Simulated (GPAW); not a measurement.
Runs of GPAW 26.7.0 on CuF. Symmetry: P4/mmm, No. 123, tetragonal system. Conventional cell: a = 2.471 Å, b = 2.471 Å, c = 3.417 Å, α = 90.00°, β = 90.00°, γ = 90.00°. Around Cu (site symmetry 4/mmm) lie 8 F at 2.44 Å and 4 Cu at 2.47 Å. F (site symmetry 4/mmm) is surrounded by 8 Cu at 2.44 Å and 4 F at 2.47 Å. The cell was built by a generator and needn't be a form met in nature.

```tsv
task	level	potentials or basis	U	k mesh	cutoff (eV)	smearing	maxiter	fermi k mesh	convergence	kernel	response ecut	mesh quality	gap on the mesh (eV)	pressure (GPa)
electron localisation function	PBE	GPAW PAW data sets (gpaw-data 1.2.1), pw	-	7 × 7 × 5	680	fermi-dirac 0.01 eV	150	-	-	-	-	coarse	none	(a)
Fermi surface	PBE+D4	GPAW PAW data sets (gpaw-data 1.2.1), pw	-	7 × 7 × 5	680	fermi-dirac 0.01 eV	150	12 × 12 × 8	-	-	-	coarse	none	0.7
single point	LDA	the program's PAW data sets (release 1.2.1) made for this functional, pw	-	9 × 9 × 6	600	fermi-dirac 0.05 eV	120	-	default	-	-	not flagged	none	-9.1
eps q	LDA+U	the program's PAW data sets (release 1.2.1) made for this functional, pw	Cu d U = 4 eV	9 × 9 × 6	650	fermi-dirac 0.05 eV	150	-	-	RPA	60 eV	not flagged	none	-
single point	LDA+U	the program's PAW data sets (release 1.2.1) made for this functional, pw	Cu d U = 4 eV	9 × 9 × 6	650	fermi-dirac 0.05 eV	120	-	default	-	-	not flagged	none	-11.3
```

Alike in all rows: no spin polarisation; cell as given.

Q: Estimate the missing entries.

A: (a) 4.0.

Caveats: some runs use coarse meshes; the run has no spin polarisation; with this Cu data set, volumes or pressures lay over 1.5 % or 2 GPa off other programs in two to four cells of ten (some runs); the cutoff is short for stress and forces, so pressures can be off by a GPa or more (some runs); semilocal functionals often make such compounds metallic where correlation or magnetic order opens a gap, which also shifts bond lengths (some runs); U without spin polarisation on a metal has little footing (some runs); pairwise dispersion overbinds metals, which lowers pressure and volume (some runs); response on these states lacks terms of the Hamiltonian (some runs).

A k mesh can miss the band edges.

A gap of «none» marks a metal or a gap under the smearing width.

Not every run made on this cell is shown here.

Run times: 5 timed runs behind this took 10 s to 4.7 min of wall time each (median 22 s), on one thread of various AMD EPYC, Arm Neoverse and Intel Xeon processors. Among them: LDA single point, 10 s; LDA+U single point, 22 s. The times give a sense of scale, and aren't a controlled comparison. The hosts were shared with other jobs.
